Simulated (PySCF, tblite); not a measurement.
**C3H14O2Si3: geometry, infrared bands and NMR shifts**

What infrared bands and NMR shifts should C3H14O2Si3 (`CCO[Si@@H](O)[SiH2][SiH2]C`) show?

Programs: tblite 0.8.0 and PySCF 2.14.0, with density-fitted response routines of our own. Each step states its level of theory. These are calculated values for one molecule in the gas phase, unless marked as measured. Atoms count from 0, in the outputs and in this text.

## Step 1: Starting geometry

22 atoms, charge 0, multiplicity 1; geometry from: force field or distance geometry start.

Bonds of the start (Å): C0–C1 1.48, C1–O2 1.38, O2–Si3 1.69, Si3–O4 1.71, Si3–Si5 2.23, Si5–Si6 2.23, Si6–C7 1.87, C0–H8 1.11, C0–H9 1.11, C0–H10 1.14, C1–H11 1.12, C1–H12 1.14, Si3–H13 1.47, O4–H14 1.01, Si5–H15 1.49, Si5–H16 1.47, Si6–H17 1.46, Si6–H18 1.47, C7–H19 1.11, C7–H20 1.11, C7–H21 1.11.

## Step 2: Relaxing the molecule with GFN2-xTB

Job settings and geometry (Å):

```
{"job": {"kind": "relax", "xc": "GFN2-xTB", "basis": "xTB"}, "charge": 0, "multiplicity": 1}
C     -3.878100     0.535500     0.856200
C     -2.763000    -0.088500     0.104500
O     -1.793200     0.772000    -0.375600
Si    -0.538500     0.018300    -1.225500
O      0.306400     1.243700    -2.076800
Si     0.781000    -0.972000     0.276600
Si     2.949400    -0.648300    -0.147300
C      3.751400     0.553600     1.042400
H     -4.285400     1.445700     0.368200
H     -3.611000     0.711800     1.918300
H     -4.730600    -0.216500     0.882700
H     -3.153100    -0.788500    -0.677200
H     -2.227300    -0.767400     0.852100
H     -1.004700    -0.998000    -2.180400
H      0.593300     1.959700    -1.424100
H      0.564300    -2.438500     0.188800
H      0.425800    -0.519500     1.633400
H      3.187600    -0.263800    -1.540700
H      3.628100    -1.938300     0.058200
H      4.136700     0.045600     1.945000
H      4.613500     1.017900     0.516200
H      3.037100     1.354700     1.326700
```

Started as:

```console
$ OMP_NUM_THREADS=1 python probes_run.py task.json out
```

One launch serves the whole session: the jobs run in the order shown.

**Question.** This job is followed by: GFN2-xTB harmonic vibrations, gas phase; GIAO PBE0/pcSseg-1 NMR shielding, non-relativistic, gas phase. What will the session give for the following? strongest single infrared mode (GFN2-xTB); zero-point energy (GFN2-xTB); 13C shifts against TMS (PBE0/pcSseg-1); 1H shifts against TMS (PBE0/pcSseg-1, means over atoms taken as alike); 17O shifts against H2O (PBE0/pcSseg-1); 29Si shifts against TMS (PBE0/pcSseg-1).

**Answer**, as computed:

| quantity | value |
| --- | --- |
| strongest single infrared mode (GFN2-xTB) | 616 cm⁻¹, 811 km/mol |
| zero-point energy (GFN2-xTB) | 100.9 kcal/mol |
| 13C shifts against TMS (PBE0/pcSseg-1) | 59.0, 20.4, -8.0 ppm |
| 1H shifts against TMS (PBE0/pcSseg-1, means over atoms taken as alike) | 5.79, 4.16, 4.11, 3.91, 3.88, 3.31, 2.99, 1.77, 1.33, 0.45 ppm |
| 17O shifts against H2O (PBE0/pcSseg-1) | 65.1, 48.5 ppm |
| 29Si shifts against TMS (PBE0/pcSseg-1) | -2.9, -75.4, -142.1 ppm |

**Reading.** Relaxing lowered the energy by 1.001 eV in 221 steps; the close pair that moved most is Si3–O4, from 1.715 to 1.627 Å. The lowest mode is slightly imaginary (4i cm⁻¹), a soft motion within the noise of the Hessian, so the minimum is not strictly shown. The strongest single mode, at 616 cm⁻¹, is spread over several atoms, H15, H18, H16, H13 among them. GFN2-xTB is a fitted tight-binding method: band positions and strengths are rough. Its intensities can rank the bands wrongly. At PBE0/pcSseg-1: Shielding is most anisotropic at O4 (span 92 ppm, paramagnetic term -104 ppm).

Wall-clock with 22 atoms in the input: PBE0/pcSseg-1 NMR shielding in PySCF, 88 s, on one thread of Intel Xeon at 2.7 GHz. The hosts were shared with other jobs, which can slow a run.
